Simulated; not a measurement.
# BaCa3F8: the cell at several levels of theory, part 2 of 3

The system is BaCa3F8 built on the fluorite host prototype, a generated structure that needn't be the ground state.

Plane waves. The steps go on from the part before.

### Step 3. Relaxing with r2SCAN

The cell of step 2 is the starting point.

Contents of input.yaml:

```yaml
crystal:
  lattice:
    - [4.0243139891, -5.7473322189, 0.0]
    - [4.0243139891, 5.7473322189, 0.0]
    - [0.0, 0.0, 4.0170854121]
  atoms:
    - { symbol: Ca, position: [0.0, 0.5, 0.0] }
    - { symbol: F, position: [0.3969929385, 0.1345981795, 0.5] }
    - { symbol: F, position: [0.1345981795, 0.3969929385, 0.5] }
    - { symbol: Ca, position: [0.5, 0.5, 0.5] }
    - { symbol: F, position: [0.8563449808, 0.1436550192, 0.0] }
    - { symbol: F, position: [0.6199680663, 0.3800319337, 0.0] }
    - { symbol: Ba, position: [0.0, 0.0, 0.5] }
    - { symbol: F, position: [0.3800319337, 0.6199680663, 0.0] }
    - { symbol: F, position: [0.1436550192, 0.8563449808, 0.0] }
    - { symbol: Ca, position: [0.5, 0.0, 0.0] }
    - { symbol: F, position: [0.8654018205, 0.6030070615, 0.5] }
    - { symbol: F, position: [0.6030070615, 0.8654018205, 0.5] }
kpoints:
  mp_grid: { grid: [4, 4, 6] }
hamiltonian:
  xc: r2scan
scf:
  occupations: { method: fermi_dirac, width: 0.02 }
relax:
  f_tol: 0.005
  cell: {}
```

What it wrote:

```text
Engine: dft, x86_64-unknown-linux-gnu
Pseudopotentials: kind: paw
Pseudopotential: Ca, paw, valence charge 10, recommended cutoff 500 eV (meta_gga), Ca.paw
Pseudopotential: F, paw, valence charge 7, recommended cutoff 500 eV (meta_gga), F.paw
Pseudopotential: Ba, paw, valence charge 10, recommended cutoff 500 eV (meta_gga), Ba.paw
Functional definition: r2SCAN
  parameter k0 = 0.174
  parameter k1 = 0.065
  parameter a1 = 4.9479
  exchange = r2scan_x(k0 = k0, k1 = k1, a1 = a1)
  correlation = r2scan_c
Crystal: 12 atoms, lattice volume = 185.823 Å³
Basis set: ecut = 500 eV, 4745 PW (Γ), exchange–correlation on 216×216×120 points (64 copies of the dense FFT grid, shifted against one another)
Bands: 60, of which v1, the nominal top of the filled ones, is band 48 counted from 1 (47 counted from 0)
Symmetry: 8 space group operations
Space group: Cmmm (ITA 65), of the structure as read, at distance tolerance 5.7e-5 Å
k-points: 28 of 96
Non-local potential: Ca, projectors of the file, l = 0: 3, l = 1: 2, l = 2: 2
Non-local potential: F, projectors of the file, l = 0: 2, l = 1: 2, l = 2: 1
Non-local potential: Ba, projectors of the file, l = 0: 3, l = 1: 2, l = 2: 2, l = 3: 2
PAW form: soft (Blöchl's): semilocal exchange-correlation on the pseudo side does not see the compensation charge
PAW frozen core: Ca, regenerated for the run's functional (the file was generated under x = pbe(κ = 0.804, μ = 0.2195149727645171), c = pbe(β = 0.06672455060314922))
PAW frozen core: F, regenerated for the run's functional (the file was generated under x = pbe(κ = 0.804, μ = 0.2195149727645171), c = pbe(β = 0.06672455060314922))
PAW frozen core: Ba, regenerated for the run's functional (the file was generated under x = pbe(κ = 0.804, μ = 0.2195149727645171), c = pbe(β = 0.06672455060314922))
PAW one-centre angular grid: Ca, 302 points (default); XC on 160 Gauss nodes
PAW one-centre angular grid: F, 302 points (default); XC on 160 Gauss nodes
PAW one-centre angular grid: Ba, 302 points (default); XC on 160 Gauss nodes
Initial density: superposition of atomic densities (neutral atoms: chi_scale 0, normalization atom), corrected by the library's trained network
Initial wavefunctions: pseudopotential atomic-orbital guess
Functional: x = r2scan, c = r2scan; τ floored in thin density (d = 2e-4 eV/Å³)
SCF iter   1: F=—  HF=-17934.140632 eV  |F-HF|=—  |Δ(HF+E_count)|=         —  Δρ=9.36e-3  dr2=1.62e-1  dr2_τ=2.55e-1  ethr=1.77e-3  ⟨swp⟩=10.7  Hψ=8828  notcnv=0  defer=8
preconditioner: auto → Resta (q_TF=auto, 2.444 Å⁻¹)  ε∞=2.9  [insulator: Δε(μ)=7.395 eV  Ē_g=18.721 eV  σ=0.020 eV  W_gap=1.00  n_scr=48 (ndim 8)  ℏωp=25.8 eV  f_vac=0.121  D(μ)=0.00/eV (n_scr^D=0)  ε∞_Penn≈2.9]
SCF iter   2: F=—  HF=-17934.432587 eV  |F-HF|=—  |Δ(HF+E_count)|=   2.92e-1  Δρ=4.09e-3  dr2=1.47e-2  dr2_τ=3.44e-3  ethr=1.69e-4  ⟨swp⟩=3.0  Hψ=3373  notcnv=0  defer=224
SCF iter   3: F=—  HF=-17934.430072 eV  |F-HF|=—  |Δ(HF+E_count)|=   2.51e-3  Δρ=1.56e-3  dr2=3.13e-3  dr2_τ=3.73e-4  ethr=1.53e-5  ⟨swp⟩=2.6  Hψ=2349  notcnv=0  defer=84
automatic band count: iteration 3 solves 55 bands in place of 60: the levels show a gap, and the empty bands left out lie too high to hold charge; the band table lists the bands solved (type scf.n_extra_bands for more)
SCF iter   4: F=—  HF=-17934.429372 eV  |F-HF|=—  |Δ(HF+E_count)|=   7.00e-4  Δρ=3.23e-4  dr2=9.56e-5  dr2_τ=1.97e-5  ethr=3.26e-6  ⟨swp⟩=2.5  Hψ=2829  notcnv=0  defer=84
SCF iter   5: F=—  HF=-17934.429463 eV  |F-HF|=—  |Δ(HF+E_count)|=   9.14e-5  Δρ=1.43e-4  dr2=2.12e-5  dr2_τ=2.71e-6  ethr=9.96e-8  ⟨swp⟩=2.0  Hψ=2772  notcnv=0  defer=84
SCF iter   6: F=—  HF=-17934.429459 eV  |F-HF|=—  |Δ(HF+E_count)|=   3.89e-6  Δρ=2.71e-5  dr2=8.57e-7  dr2_τ=1.72e-7  ethr=2.20e-8  ⟨swp⟩=2.1  Hψ=2524  notcnv=0  defer=84
SCF iter   7: F=-17934.429460 eV  HF=-17934.429460 eV  |F-HF|=1.40e-8  |Δ(HF+E_count)|=   5.77e-7  Δρ=7.26e-6  dr2=8.83e-8  dr2_τ=1.11e-8  ethr=1.04e-10  ⟨swp⟩=4.0  Hψ=5567  notcnv=0
SCF 1 converged in 7 iterations: F = -17934.429460 eV  dr2 = 8.83e-8
relax step   1: F+E_penalty+E_count = -17934.42945981 eV  Δ(F+E_penalty+E_count) = +0.000e0 eV  max|allowed force component| = 6.945e-2 eV/Å  Δτ_max = 0.0000 Å  P = -2.558 GPa  Ω = 185.823 Å³  (7 SCF iters, dr2 threshold 1.00e-7 eV, accepted)
Crystal: 12 atoms, lattice volume = 177.894 Å³
Basis set: ecut = 500 eV, 4529 PW (Γ), exchange–correlation on 216×216×120 points (64 copies of the dense FFT grid, shifted against one another)
Initial density: handed on by an earlier stage of this run
Initial wavefunctions: those handed on with the density
iter 1 solved again at ethr=2.36e-5 eV; its pass at ethr=3.10e-3 eV (dr2=2.26e-2 eV) is discarded
SCF iter   1: F=—  HF=-17934.379738 eV  |F-HF|=—  |Δ(HF+E_count)|=         —  Δρ=2.71e-3  dr2=2.36e-2  dr2_τ=1.50e-1  ethr=2.36e-5  ⟨swp⟩=2.9  Hψ=8143  notcnv=0
automatic band count: iteration 1 solves 55 bands in place of 60: the levels show a gap, and the empty bands left out lie too high to hold charge; the band table lists the bands solved (type scf.n_extra_bands for more)
preconditioner: auto → Resta (q_TF=auto, 2.462 Å⁻¹)  ε∞=3.1  [insulator: Δε(μ)=7.295 eV  Ē_g=18.196 eV  σ=0.020 eV  W_gap=1.00  n_scr=48 (ndim 8)  ℏωp=26.4 eV  f_vac=0.110  D(μ)=0.00/eV (n_scr^D=0)  ε∞_Penn≈3.1]
SCF iter   2: F=—  HF=-17934.481073 eV  |F-HF|=—  |Δ(HF+E_count)|=   1.01e-1  Δρ=1.54e-3  dr2=6.82e-3  dr2_τ=3.10e-4  ethr=2.36e-5  ⟨swp⟩=4.1  Hψ=3404  notcnv=0
SCF iter   3: F=—  HF=-17934.479258 eV  |F-HF|=—  |Δ(HF+E_count)|=   1.81e-3  Δρ=6.45e-4  dr2=8.84e-4  dr2_τ=6.60e-5  ethr=7.10e-6  ⟨swp⟩=3.1  Hψ=2832  notcnv=0
SCF iter   4: F=—  HF=-17934.479767 eV  |F-HF|=—  |Δ(HF+E_count)|=   5.08e-4  Δρ=2.17e-4  dr2=8.89e-5  dr2_τ=8.68e-6  ethr=9.21e-7  ⟨swp⟩=2.0  Hψ=2337  notcnv=0
SCF iter   5: F=—  HF=-17934.479821 eV  |F-HF|=—  |Δ(HF+E_count)|=   5.45e-5  Δρ=9.65e-5  dr2=8.13e-6  dr2_τ=1.27e-6  ethr=9.26e-8  ⟨swp⟩=2.0  Hψ=2671  notcnv=0
SCF iter   6: F=-17934.479825 eV  HF=-17934.479825 eV  |F-HF|=1.81e-8  |Δ(HF+E_count)|=   3.94e-6  Δρ=2.63e-5  dr2=9.13e-7  dr2_τ=8.51e-8  ethr=1.25e-9  ⟨swp⟩=4.0  Hψ=5600  notcnv=0
SCF 2 converged in 6 iterations: F = -17934.479825 eV  dr2 = 9.13e-7
relax step   2: F+E_penalty+E_count = -17934.47982514 eV  Δ(F+E_penalty+E_count) = -5.037e-2 eV  max|allowed force component| = 1.785e-1 eV/Å  Δτ_max = 0.0067 Å  P = +0.746 GPa  Ω = 177.894 Å³  energy of the carried Pulay correction = +4.682e-3 eV  (6 SCF iters, dr2 threshold 1.20e-6 eV, accepted)
Crystal: 12 atoms, lattice volume = 179.289 Å³
Basis set: ecut = 500 eV, 4561 PW (Γ), exchange–correlation on 216×216×120 points (64 copies of the dense FFT grid, shifted against one another)
iter 1 solved again at ethr=5.63e-6 eV; its pass at ethr=3.10e-3 eV (dr2=5.41e-3 eV) is discarded
SCF iter   1: F=—  HF=-17934.451707 eV  |F-HF|=—  |Δ(HF+E_count)|=         —  Δρ=2.41e-3  dr2=5.57e-3  dr2_τ=1.62e-1  ethr=5.63e-6  ⟨swp⟩=3.1  Hψ=7287  notcnv=0
automatic band count: iteration 1 solves 55 bands in place of 60: the levels show a gap, and the empty bands left out lie too high to hold charge; the band table lists the bands solved (type scf.n_extra_bands for more)
preconditioner: auto → Resta (q_TF=auto, 2.459 Å⁻¹)  ε∞=3.1  [insulator: Δε(μ)=7.171 eV  Ē_g=18.156 eV  σ=0.020 eV  W_gap=1.00  n_scr=48 (ndim 8)  ℏωp=26.3 eV  f_vac=0.120  D(μ)=0.00/eV (n_scr^D=0)  ε∞_Penn≈3.1]
SCF iter   2: F=—  HF=-17934.488259 eV  |F-HF|=—  |Δ(HF+E_count)|=   3.66e-2  Δρ=9.54e-4  dr2=8.17e-4  dr2_τ=1.56e-4  ethr=5.63e-6  ⟨swp⟩=3.2  Hψ=3180  notcnv=0
SCF iter   3: F=—  HF=-17934.488431 eV  |F-HF|=—  |Δ(HF+E_count)|=   1.72e-4  Δρ=3.62e-4  dr2=1.83e-4  dr2_τ=2.25e-5  ethr=8.51e-7  ⟨swp⟩=2.0  Hψ=2769  notcnv=0
SCF iter   4: F=—  HF=-17934.488409 eV  |F-HF|=—  |Δ(HF+E_count)|=   2.19e-5  Δρ=1.01e-4  dr2=2.69e-5  dr2_τ=1.48e-6  ethr=1.91e-7  ⟨swp⟩=2.0  Hψ=2296  notcnv=0
SCF iter   5: F=—  HF=-17934.488409 eV  |F-HF|=—  |Δ(HF+E_count)|=   3.91e-7  Δρ=3.98e-5  dr2=1.56e-6  dr2_τ=2.97e-7  ethr=2.80e-8  ⟨swp⟩=2.0  Hψ=2800  notcnv=0
SCF iter   6: F=-17934.488409 eV  HF=-17934.488410 eV  |F-HF|=1.43e-7  |Δ(HF+E_count)|=   9.04e-7  Δρ=1.59e-5  dr2=2.74e-7  dr2_τ=2.91e-8  ethr=1.25e-9  ⟨swp⟩=4.0  Hψ=5031  notcnv=0
SCF 3 converged in 6 iterations: F = -17934.488409 eV  dr2 = 2.74e-7
relax step   3: F+E_penalty+E_count = -17934.48840942 eV  Δ(F+E_penalty+E_count) = -8.584e-3 eV  max|allowed force component| = 3.934e-2 eV/Å  Δτ_max = 0.0246 Å  P = -0.023 GPa  Ω = 179.289 Å³  energy of the carried Pulay correction = +3.833e-3 eV  (6 SCF iters, dr2 threshold 1.20e-6 eV, accepted)
[... 10 lines left out ...]
relax step   4: F+E_penalty+E_count = -17934.48919542 eV  Δ(F+E_penalty+E_count) = -7.860e-4 eV  max|allowed force component| = 8.981e-3 eV/Å  Δτ_max = 0.0054 Å  P = -0.027 GPa  Ω = 179.366 Å³  energy of the carried Pulay correction = +3.786e-3 eV  (5 SCF iters, dr2 threshold 9.67e-8 eV, accepted)
[... 10 lines left out ...]
relax step   5: F+E_penalty+E_count = -17934.48925755 eV  Δ(F+E_penalty+E_count) = -6.213e-5 eV  max|allowed force component| = 5.501e-3 eV/Å  Δτ_max = 0.0012 Å  P = -0.011 GPa  Ω = 179.327 Å³  energy of the carried Pulay correction = +3.810e-3 eV  (5 SCF iters, dr2 threshold 5.04e-9 eV, accepted)
[... 10 lines left out ...]
relax step   6: F+E_penalty+E_count = -17934.48928675 eV  Δ(F+E_penalty+E_count) = -2.921e-5 eV  max|allowed force component| = 1.259e-3 eV/Å  Δτ_max = 0.0011 Å  P = +0.000 GPa  Ω = 179.301 Å³  energy of the carried Pulay correction = +3.826e-3 eV  (5 SCF iters, dr2 threshold 1.89e-9 eV, accepted)
Initial wavefunctions: pseudopotential atomic-orbital guess (no wavefunctions were taken with the density)
iter 1 solved again at ethr=1.34e-7 eV; its pass at ethr=3.10e-3 eV (dr2=1.28e-4 eV) is discarded
SCF iter   1: F=—  HF=-17934.484882 eV  |F-HF|=—  |Δ(HF+E_count)|=         —  Δρ=1.49e-4  dr2=3.87e-6  dr2_τ=1.38e-5  ethr=1.34e-7  ⟨swp⟩=3.8  Hψ=14938  notcnv=0
preconditioner: auto → Resta (q_TF=auto, 2.459 Å⁻¹)  ε∞=3.0  [insulator: Δε(μ)=7.189 eV  Ē_g=18.639 eV  σ=0.020 eV  W_gap=1.00  n_scr=48 (ndim 8)  ℏωp=26.3 eV  f_vac=0.119  D(μ)=0.00/eV (n_scr^D=0)  ε∞_Penn≈3.0]
SCF iter   2: F=—  HF=-17934.484889 eV  |F-HF|=—  |Δ(HF+E_count)|=   7.42e-6  Δρ=7.51e-5  dr2=1.15e-6  dr2_τ=1.90e-6  ethr=4.03e-9  ⟨swp⟩=2.0  Hψ=2898  notcnv=0
SCF iter   3: F=—  HF=-17934.484891 eV  |F-HF|=—  |Δ(HF+E_count)|=   2.16e-6  Δρ=1.93e-5  dr2=2.11e-7  dr2_τ=8.01e-8  ethr=1.20e-9  ⟨swp⟩=2.0  Hψ=2912  notcnv=0
SCF iter   4: F=—  HF=-17934.484891 eV  |F-HF|=—  |Δ(HF+E_count)|=   1.11e-9  Δρ=1.55e-6  dr2=2.32e-9  dr2_τ=4.93e-10  ethr=2.20e-10  ⟨swp⟩=2.0  Hψ=2912  notcnv=0
SCF iter   5: F=—  HF=-17934.484891 eV  |F-HF|=—  |Δ(HF+E_count)|=   1.31e-9  Δρ=3.90e-7  dr2=1.22e-10  dr2_τ=4.61e-11  ethr=2.42e-12  ⟨swp⟩=2.0  Hψ=2750  notcnv=0
SCF iter   6: F=-17934.484891 eV  HF=-17934.484891 eV  |F-HF|=1.09e-11  |Δ(HF+E_count)|=  7.28e-11  Δρ=6.06e-8  dr2=3.87e-12  dr2_τ=7.00e-13  ethr=1.00e-12  ⟨swp⟩=6.8  Hψ=6171  notcnv=0
SCF 7 converged in 6 iterations: F = -17934.484891 eV  dr2 = 3.87e-12
relax step   7: F+E_penalty+E_count = -17934.48489148 eV  Δ(F+E_penalty+E_count) = +4.395e-3 eV  max|allowed force component| = 1.159e-3 eV/Å  Δτ_max = 0.0000 Å  P = +0.026 GPa  Ω = 179.301 Å³  stress off target by 2.70e-2 GPa  SCF on the basis re-selected at this cell (its energy is not comparable with the rows above)  (6 SCF iters)
basis re-selected at this cell: Δ(F+E_penalty+E_count) = +4.395e-3 eV, ΔP = +0.026 GPa vs the last step (what re-selecting the basis moved, of the pressure what is left beyond the Pulay correction that the steps carried, after the strain that the cell walked since its last selection, with what the two solves' SCF thresholds leave and, on support functions, any second-order correction that the steps lacked; it is no measure of the basis error at this ecutwfc). This SCF's stress stands 2.70e-2 GPa from its target on what of the cell is left free (relax.cell.stress_tol is 5.00e-2 GPa) and its largest allowed force component is 1.16e-3 eV/Å (relax.f_tol is 5.00e-3 eV/Å): within both
SCF converged after 6 iterations
Free energy (F): -17934.484891 eV
Harris-Foulkes:  -17934.484891 eV  (|F-HF|=1.09e-11)
Internal energy: -17934.484891 eV  (E = F + TS)
E sigma→0 (E₀):  -17934.484891 eV
Fermi energy:    6.766287 eV
--- Per-component energies (eV) ---
  E_band       = -734.631040
  E_kinetic    = 2677.479363
  E_local      = -7032.681177  (includes V_loc(G=0)·N_el)
  E_nonlocal   = 826.211011
  E_hartree    = 2564.360190
  E_xc         = -1210.381741
  E_vxc        = -1672.015157  (∫ρ·V_xc dr)
  E_paw        = -9466.948713  (= ΣΔE_a)
  E_vpaw       = -773.861510  (= ΣTr[D̂ρ^β])
  E_aug_tail   = 0.008097  (compensation charges beyond the density's cutoff)
  E_vtau       = 111.507807  (kinetic-family band-sum trace: ∫τ·v_τ [+ j·A + Jᵃ·Aᵃ] dr)
  E_ewald      = -6291.689209
  E_core_change = -0.842712  (= ΣΔE_core)
  E_smearing   = -0.000000  (= −TS)
  E_closure    = -0.000000  (closes the sum)
  Σ components = -17934.484891   (vs F -17934.484891, Δ=0.00e0)
--- Forces (eV/Å), atoms counted from 1 ---
  atom   1  Ca     0.00000000    -0.00000000    -0.00000000
  atom   2  F      0.00061811     0.00107540    -0.00000000
  atom   3  F      0.00061811    -0.00107540     0.00000000
  atom   4  Ca     0.00000000     0.00000000     0.00000000
  atom   5  F      0.00000000     0.00050629    -0.00000000
  atom   6  F     -0.00000000     0.00115905     0.00000000
  atom   7  Ba     0.00000000     0.00000000     0.00000000
  atom   8  F      0.00000000    -0.00115905    -0.00000000
  atom   9  F     -0.00000000    -0.00050629     0.00000000
  atom  10  Ca     0.00000000    -0.00000000     0.00000000
  atom  11  F     -0.00061811     0.00107540    -0.00000000
  atom  12  F     -0.00061811    -0.00107540     0.00000000
  max |Σ_I F_I| component: 1.26e-29 eV/Å
--- Stress (GPa, compression-positive) ---
        0.027044       0.000000      -0.000000
        0.000000       0.024847      -0.000000
       -0.000000      -0.000000       0.026391
  P = ⅓ Tr σ = 0.0261 GPa (0.261 kbar)
--- Band table (eV; the first three rows and the last of 28) ---
  k-point 0: bands = ["-34.5523", "-34.5437", "-34.2490", "-20.6088", "-18.5838", "-18.0268", "-17.9817", "-17.9708", "-17.7915", "-17.7739", "-17.1517", "-17.0939", "-14.7135", "-14.6671", "-14.6571", "-14.5801", "-14.5273", "-14.3530", "-14.3500", "-14.2418", "-13.9938", "-5.2938", "-5.2129", "-5.0222", "0.4998", "0.6620", "0.8215", "0.8244", "1.2790", "1.4001", "1.4101", "1.4174", "1.4927", "1.5530", "1.6619", "1.6853", "1.8243", "2.0153", "2.0828", "2.1037", "2.2526", "2.5115", "2.6478", "2.7310", "2.7590", "2.8560", "2.9423", "3.1581", "10.3477", "11.3658", "12.5472", "12.6776", "12.7660", "12.7896", "12.9629", "13.0274", "13.2159", "13.2396", "13.3908", "13.5648"]
  k-point 1: bands = ["-34.5503", "-34.5417", "-34.2472", "-20.5486", "-18.5655", "-18.1029", "-17.9447", "-17.9348", "-17.8547", "-17.8230", "-17.2367", "-17.1139", "-14.7195", "-14.5991", "-14.5899", "-14.5815", "-14.5410", "-14.3550", "-14.2716", "-14.2578", "-14.0509", "-5.3166", "-5.2669", "-5.1314", "0.6516", "0.6935", "0.8742", "0.9380", "1.2187", "1.3040", "1.3507", "1.4500", "1.4680", "1.4807", "1.6270", "1.6990", "1.9286", "2.0710", "2.0773", "2.1527", "2.2317", "2.4928", "2.6487", "2.7678", "2.8253", "2.8553", "2.8901", "3.1352", "10.7660", "11.6237", "11.9247", "12.5460", "12.7604", "12.7710", "12.7973", "12.8981", "13.2478", "13.4779", "13.5553", "13.6548"]
  k-point 2: bands = ["-34.5461", "-34.5377", "-34.2435", "-20.4158", "-18.5296", "-18.2663", "-17.9733", "-17.9169", "-17.8907", "-17.8207", "-17.3933", "-17.1741", "-14.7463", "-14.6311", "-14.5568", "-14.4462", "-14.4378", "-14.3516", "-14.2827", "-14.1825", "-14.1230", "-5.5044", "-5.3378", "-5.2115", "0.6647", "0.8247", "0.9812", "1.0630", "1.1296", "1.2894", "1.3381", "1.4857", "1.5034", "1.5463", "1.5869", "1.7755", "1.8113", "1.9404", "2.1266", "2.1406", "2.2889", "2.4933", "2.6444", "2.8396", "2.8815", "2.8892", "2.9916", "3.0808", "11.1665", "11.5212", "12.1374", "12.2781", "12.7883", "12.8988", "12.9100", "13.2491", "13.2755", "13.5825", "13.6933", "13.7155"]
  k-point 27: bands = ["-34.5440", "-34.5357", "-34.2417", "-20.3317", "-18.5858", "-18.2740", "-18.1955", "-18.1041", "-17.6602", "-17.6026", "-17.5698", "-17.0863", "-14.7686", "-14.6407", "-14.6188", "-14.5702", "-14.4971", "-14.4076", "-14.1651", "-14.1288", "-13.9609", "-5.5706", "-5.4140", "-5.1903", "0.3217", "0.5540", "0.9855", "1.1939", "1.3007", "1.4838", "1.5029", "1.5424", "1.5692", "1.5741", "1.6576", "1.7828", "1.8361", "1.8802", "1.9018", "2.2963", "2.4238", "2.5192", "2.5343", "2.7459", "2.7757", "2.9110", "3.1010", "3.1218", "10.6026", "11.8203", "12.6506", "12.7249", "12.9656", "13.0448", "13.1780", "13.2816", "13.3108", "13.3915", "13.5511", "13.6071"]
--- Relaxed structure (6 steps of the walk, 6 accepted, 1 SCFs on fresh bases) ---
  F+E_penalty+E_count = -17934.48489148 eV   max|allowed force component| = 1.159e-3 eV/Å   (the final SCF, on the basis selected at the relaxed cell)
  cell:  # Å, volume = 179.3014 Å³
    - [3.978234972611419, -5.689512052020612, 5.64059616890052e-34]
    - [3.978234972611419, 5.689512052020612, -4.027725459258488e-34]
    - [8.049868147534085e-35, -3.378826235609701e-34, 3.9608481619996407]
  atoms:
    - { symbol: Ca, position: [2.0241519335184696e-69, 0.5, 0.0] }
    - { symbol: F, position: [0.39836317574254587, 0.1350302724872957, 0.5000000000000001] }
    - { symbol: F, position: [0.1350302724872957, 0.39836317574254587, 0.5000000000000001] }
    - { symbol: Ca, position: [0.5, 0.5, 0.5000000000000001] }
    - { symbol: F, position: [0.8549161008286474, 0.1450838991713525, -2.1382117680737565e-50] }
    - { symbol: F, position: [0.6197873163768233, 0.3802126836231768, 1.0691058840368783e-50] }
    - { symbol: Ba, position: [5.70652780950788e-20, -2.1143555770160197e-20, 0.5000000000000001] }
    - { symbol: F, position: [0.3802126836231768, 0.6197873163768233, 8.018294130276587e-51] }
    - { symbol: F, position: [0.1450838991713525, 0.8549161008286474, 2.1382117680737565e-50] }
    - { symbol: Ca, position: [0.5, 1.393902693272998e-69, 0.0] }
    - { symbol: F, position: [0.8649697275127043, 0.6016368242574542, 0.5000000000000001] }
    - { symbol: F, position: [0.6016368242574542, 0.8649697275127043, 0.5000000000000001] }
```

It took 11 s on 1 × NVIDIA H100 80GB HBM3 with 2 threads of AMD EPYC 7R13 (Zen 3), shared host; peak host memory 1.2 GiB.

The path of the relaxation:

| step | energy change (meV/atom) | largest force (eV/Å) | pressure (GPa) | volume (Å³/atom) |
| --- | --- | --- | --- | --- |
| 1 | 0.0 | 0.0695 | -2.56 | 15.485 |
| 2 | -4.2 | 0.1785 | 0.75 | 14.824 |
| 3 | -4.9 | 0.0393 | -0.02 | 14.941 |
| 4 | -5.0 | 0.0090 | -0.03 | 14.947 |
| 5 | -5.0 | 0.0055 | -0.01 | 14.944 |
| 6 | -5.0 | 0.0013 | 0.00 | 14.942 |
| 7 | -4.6 | 0.0012 | 0.03 | 14.942 |

Step 7 solves the same cell on a plane-wave basis chosen anew, so the energy can jump there without a move.

The table lists every geometry solved, with passes on a fresh basis, whose energies don't compare exactly with the rows above.

|  | before | after | change |
| --- | --- | --- | --- |
| a (Å) | 8.049 | 7.956 | -1.15 % |
| b (Å) | 11.495 | 11.379 | -1.01 % |
| c (Å) | 4.017 | 3.961 | -1.40 % |
| volume (Å³/atom) | 15.485 | 14.942 | -3.51 % |
| shortest distance (Å) | 2.354 | 2.320 | -1.46 % |
| space group | Cmmm | Cmmm | same |

(Part 2 of 3 ends here.)
